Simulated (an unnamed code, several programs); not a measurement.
TlCaBr3 (cubic perovskite), relaxed with PBE in the unnamed code (plane waves, PAW): the symmetry is Pm-3m (No. 221, cubic); a = 5.690 Å in the conventional setting, 36.84 Å³ an atom. Around Tl lie 12 Br at 4.02 Å; around Ca lie 6 Br at 2.84 Å; around Br lie 2 Ca at 2.84 Å and 4 Tl at 4.02 Å. The cell was then scaled with its shape and fractional coordinates held. These are computed values for a spin-unpolarised cell that may be hypothetical; none is a measurement.

```
V (Å³/atom)  E (meV/atom)
     34.630         10.13
     35.736          2.54
     36.841          0.00
     39.051          7.11
```

(1) Pass a cubic E = c₀ + c₁u + c₂u² + c₃u³, with u = V − 36.564 Å³, through these points.

(2) Where is the minimum, and what bulk modulus follows?

(3) Predict the energy and the pressure at the withheld volume, 37.946 Å³.

Results:

(1) c₀ = 0.20, c₁ = -1.237, c₂ = 1.839, c₃ = -0.0905 (meV and Å³).

(2) dE/du = 0 at u = +0.345, so V₀ = 36.91 Å³. B = V₀ d²E/dV² = 36.91 × (2c₂ + 6c₃u) = 36.91 × 3.491 = 129 meV/Å³, and 1 meV/Å³ is 0.16022 GPa: 21 GPa. A third-order Birch-Murnaghan fit to all five points gives 36.91 Å³ and 20 GPa.

(3) With u = +1.382: E ≈ 1.76 meV and P = −dE/dV ≈ -0.53 GPa. The run gives 1.74 meV and, from its stress, -0.53 GPa.

Cost: 5 of the runs behind this (PBE single point; inputs of 5 atoms) took 1.6 to 1.7 s of wall time each (median 1.7 s), on 2 threads of Arm Neoverse V2. Launch command: `dft run input.yaml --threads 2 --pin off --max-ram 3686MiB --backend cpu --events-out ev --progress --plain --runs-dir out`. The hosts were shared with other jobs. The unnamed code was a development build.
